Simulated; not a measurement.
Runs of the program on BiS. The structure is cubic, space group Pm-3m (No. 221). Conventional cell: a = 4.003 Å, b = 4.003 Å, c = 4.003 Å, α = 90.00°, β = 90.00°, γ = 90.00°. Bi (site symmetry m-3m) has 8 S at 3.47 Å as nearest neighbours. Around S (site symmetry m-3m) lie 8 Bi at 3.47 Å. The cell was built by a generator and needn't be a form met in nature.

```tsv
task	level	cell	points for each segment of the path	gap on the mesh (eV)	pressure (GPa)	relaxed volume (Å³/atom)
relaxation of cell and atoms	HSEsol	relaxed	-	none	0.0	(b)
relaxation of cell and atoms	HSE03	relaxed	-	none	0.0	22.33
single point	PBEsol0	as given	-	none	-14.8	-
relaxation of cell and atoms	HF	relaxed	-	none	0.0	(c)
relaxation of cell and atoms	PBE0	relaxed	-	none	0.0	22.51
band structure	HSE06	as given	4	none	(a)	-
single point	HF	as given	-	none	-12.1	-
single point	PBE0	as given	-	none	-13.5	-
```

Alike in all rows: potentials or basis built-in PAW; no spin polarisation; k mesh 4 × 4 × 4; cutoff (eV) 420; smearing fermi-dirac 0.05 eV; the mesh is coarse, so values aren't converged.

Problem. Fill in the values left out.

Solution. (a) -13.2; (b) 21.57; (c) 24.12.

Caveats: all runs use coarse meshes; spin-orbit coupling is left out, which moves the levels of the heavy elements; the PAW data sets come from PBE, with cores solved anew for the run's functional, which leaves a small shift of forces and pressure; the volume moved by over 15 % (some runs); the plane-wave basis is chosen anew once the cell has moved, so the energies of steps on either side of that aren't comparable (some runs); the thresholds are loose for stress (some runs).

A k mesh can miss the band edges, and the runs leave out spin-orbit coupling on Bi.

A gap of «none» marks a metal or a gap under the smearing width.

Timing: 8 timed runs behind this (inputs of 2 atoms) took 9.7 to 49 s of wall time each (median 33 s), on one NVIDIA H100 GPU, with 2 threads of AMD EPYC 7R13 (Zen 3). Among them: PBE0 single point, 9.7 s; HF single point, 14 s; HSE06 band structure, 28 s; PBE0 cell relaxation, 38 s; HF cell relaxation, 41 s; HSEsol cell relaxation, 49 s. The times give a sense of scale, and aren't a controlled comparison. The hosts were shared with other jobs. The program was a development build.
